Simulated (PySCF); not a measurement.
# doublet C2H3Br−: levels of theory compared

We compute a comparison of 6 runs (U-wB97X/aug-cc-pVDZ, UBHLYP/aug-cc-pVDZ, UCAM-B3LYP/aug-cc-pVDZ, UPBE/aug-cc-pVDZ, USVWN5/aug-cc-pVDZ, UTPSS/aug-cc-pVDZ) of doublet C2H3Br−. Input form: a Python script.

The results are computed with PySCF 2.14.0.

2 further runs of the same task are left out: 1 that didn't finish, 1 set aside as unsound or not needed.

**1. The structure to begin with**

C2H3Br−: 6 atoms, total charge -1, spin state doublet. As SMILES of the parent species, `C=CBr`. Geometry: relaxed at PBE0-D4/def2-TZVP. That shape belongs to the parent species and isn't relaxed for this state.

Bond lengths: C1–C2 1.319 Å, C2–Br3 1.881 Å, C1–H4 1.083 Å, C1–H5 1.084 Å, C2–H6 1.082 Å. Angles: C1–C2–Br3 123.4°, C1–C2–H6 124.1°, Br3–C2–H6 112.6°, C2–C1–H4 122.5°, C2–C1–H5 119.4°, H4–C1–H5 118.1°.

**2. The energy at U-wB97X/aug-cc-pVDZ (run 1)**

Input file job.py:

```python
from pyscf import gto, dft

mol = gto.Mole()
mol.atom = '''
C       -0.550460       0.207600      -0.473000
C        0.418150       0.025740       0.403150
Br       1.201850      -1.649360       0.746820
H       -0.963860      -0.603240      -1.059290
H       -0.955390       1.202650      -0.619610
H        0.849720       0.816610       1.001930
'''
mol.spin = 1
mol.verbose = 3
mol.max_memory = 1860
mol.charge = -1
mol.basis = 'aug-cc-pvdz'
mol.build()

mf = dft.UKS(mol)
mf.xc = 'wb97x'
mf.grids.level = 5
mf.conv_tol = 1e-10
mf.kernel()
if not mf.converged:
    mf = mf.newton().run(mf.mo_coeff, mf.mo_occ)

e_final = mf.e_tot
print('E(%s) = %.9f' % ('WB97X', e_final))
```

Run with:

```sh
$ OMP_NUM_THREADS=1 python job.py
```

The program printed:

```text
WARN: HOMO -0.015442689048895 >= LUMO -0.0154426890488941

converged SCF energy = -2652.0763516766  <S^2> = 0.75349727  2S+1 = 2.0034942
E(WB97X) = -2652.076351677
```

Run time: 75 s. Hardware: 1 thread of Arm Neoverse V1, shared host; peak memory 0.6 GiB.

**3. A single-point energy at UBHLYP/aug-cc-pVDZ (run 2)**

Input file run.py:

```python
from pyscf import gto, dft

system = gto.Mole()
system.atom = '''
C     -1.040219     0.392307    -0.893840
C      0.790189     0.048642     0.761843
Br     2.271167    -3.116839     1.411285
H     -1.821431    -1.139958    -2.001768
H     -1.805425     2.272679    -1.170893
H      1.605738     1.543169     1.893373
'''
system.basis = 'aug-cc-pvdz'
system.charge = -1
system.unit = 'bohr'
system.spin = 1
system.verbose = 4
system.max_memory = 1860
system.build()

myscf = dft.UKS(system, xc='bhandhlyp')
myscf.grids.level = 5
myscf.conv_tol = 1e-10
myscf.kernel()
if not myscf.converged:
    myscf = myscf.newton().run(myscf.mo_coeff, myscf.mo_occ)

e_tot = myscf.e_tot
print('E = %.10f Eh' % e_tot)
```

Run with:

```sh
$ OMP_NUM_THREADS=1 python run.py
```

The program printed:

```text
PySCF version 2.14.0

[... 55 lines left out ...]
WARN: HOMO -0.0376350886188841 >= LUMO -0.0376350886188836
[... 5 lines left out ...]
WARN: HOMO 0.140157967398304 >= LUMO 0.138391134416266
[... 94 lines left out ...]
converged SCF energy = -2652.01083943617  <S^2> = 0.75428725  2S+1 = 2.0042827
E = -2652.0108394362 Eh
```

It took 77 s on 1 thread of Arm Neoverse V1, shared host; peak memory 0.6 GiB.

Run 3 isn't shown in full; the table further down has it.

**4. The energy at UPBE/aug-cc-pVDZ (run 4)**

Input file calc.py:

```python
from pyscf import gto, dft

mol = gto.M(
    atom='''
C     -0.550460     0.207600    -0.473000
C      0.418150     0.025740     0.403150
Br     1.201850    -1.649360     0.746820
H     -0.963860    -0.603240    -1.059290
H     -0.955390     1.202650    -0.619610
H      0.849720     0.816610     1.001930
''',
    spin=1,
    max_memory=1860,
    basis='aug-cc-pvdz',
    charge=-1,
    verbose=3,
)

mf = dft.UKS(mol)
mf.xc = 'pbe'
mf.conv_tol = 1e-10
mf.grids.level = 5
mf.kernel()
if not mf.converged:
    mf = mf.newton().run(mf.mo_coeff, mf.mo_occ)

etot = mf.e_tot
print(f'total energy: {etot:.8f} hartree')
```

Run with:

```sh
$ OMP_NUM_THREADS=1 python calc.py
```

The program printed:

```text
WARN: HOMO -0.0961825113672408 >= LUMO -0.096182511367243

converged SCF energy = -2651.61122864146  <S^2> = 0.75004873  2S+1 = 2.0000487
total energy: -2651.61122864 hartree
```

Wall time 48 s (1 thread of Arm Neoverse V1, shared host); peak memory 0.6 GiB.

Run 5 isn't shown in full; the table further down has it.

**5. A single-point energy at UTPSS/aug-cc-pVDZ (run 6)**

Input file input.xyz:

```xyz
6
C2H3Br
C     -0.550460     0.207600    -0.473000
C      0.418150     0.025740     0.403150
Br     1.201850    -1.649360     0.746820
H     -0.963860    -0.603240    -1.059290
H     -0.955390     1.202650    -0.619610
H      0.849720     0.816610     1.001930
```

Input file calc.py:

```python
from pyscf import gto, dft

mol = gto.Mole()
mol.atom = 'input.xyz'
mol.max_memory = 1860
mol.charge = -1
mol.spin = 1
mol.basis = 'aug-cc-pvdz'
mol.verbose = 3
mol.build()

ks = dft.UKS(mol, xc='tpss')
ks.conv_tol = 1e-10
ks.grids.level = 5
ks.kernel()
if not ks.converged:
    ks = ks.newton().run(ks.mo_coeff, ks.mo_occ)

e_final = ks.e_tot
print('E = %.10f Eh' % e_final)
```

Run with:

```sh
$ OMP_NUM_THREADS=1 python calc.py
```

The program printed:

```text
WARN: HOMO -0.0936924393310812 >= LUMO -0.093692439331083

converged SCF energy = -2652.02800561671  <S^2> = 0.75018631  2S+1 = 2.0001863
E = -2652.0280056167 Eh
```

Run time: 2 min. Hardware: 1 thread of Arm Neoverse V1, shared host; peak memory 0.63 GiB.

**6. All runs side by side**

```csv
run,level,energy (Eh),HOMO energy (eV),LUMO energy (eV),⟨S²⟩,wall time
1,U-wB97X/aug-cc-pVDZ,-2652.076352,1.28,4.29,0.753,75 s
2,UBHLYP/aug-cc-pVDZ,-2652.010839,2.36,3.48,0.754,77 s
3,UCAM-B3LYP/aug-cc-pVDZ,-2652.152950,1.99,3.56,0.753,98 s
4,UPBE/aug-cc-pVDZ,-2651.611229,1.75,2.02,0.750,48 s
5,USVWN5/aug-cc-pVDZ,-2647.817843,1.75,1.87,0.750,31 s
6,UTPSS/aug-cc-pVDZ,-2652.028006,1.81,2.09,0.750,2 min
```

**7. Results**

```
                                 quantity           value
                      run 6: total energy  -2652.02801 Eh
run 6: HOMO energy (highest over α and β)         1.81 eV
 run 6: LUMO energy (lowest over α and β)         2.09 eV
                              run 6: ⟨S²⟩           0.750
```

In words: Totals of different functionals can't be ranked against each other. In runs 1, 2, 3, 4, 5, 6 the HOMO lies above zero, so the outermost electron may be held by the basis alone. All runs together took 7.4 min, the longest 2 min.
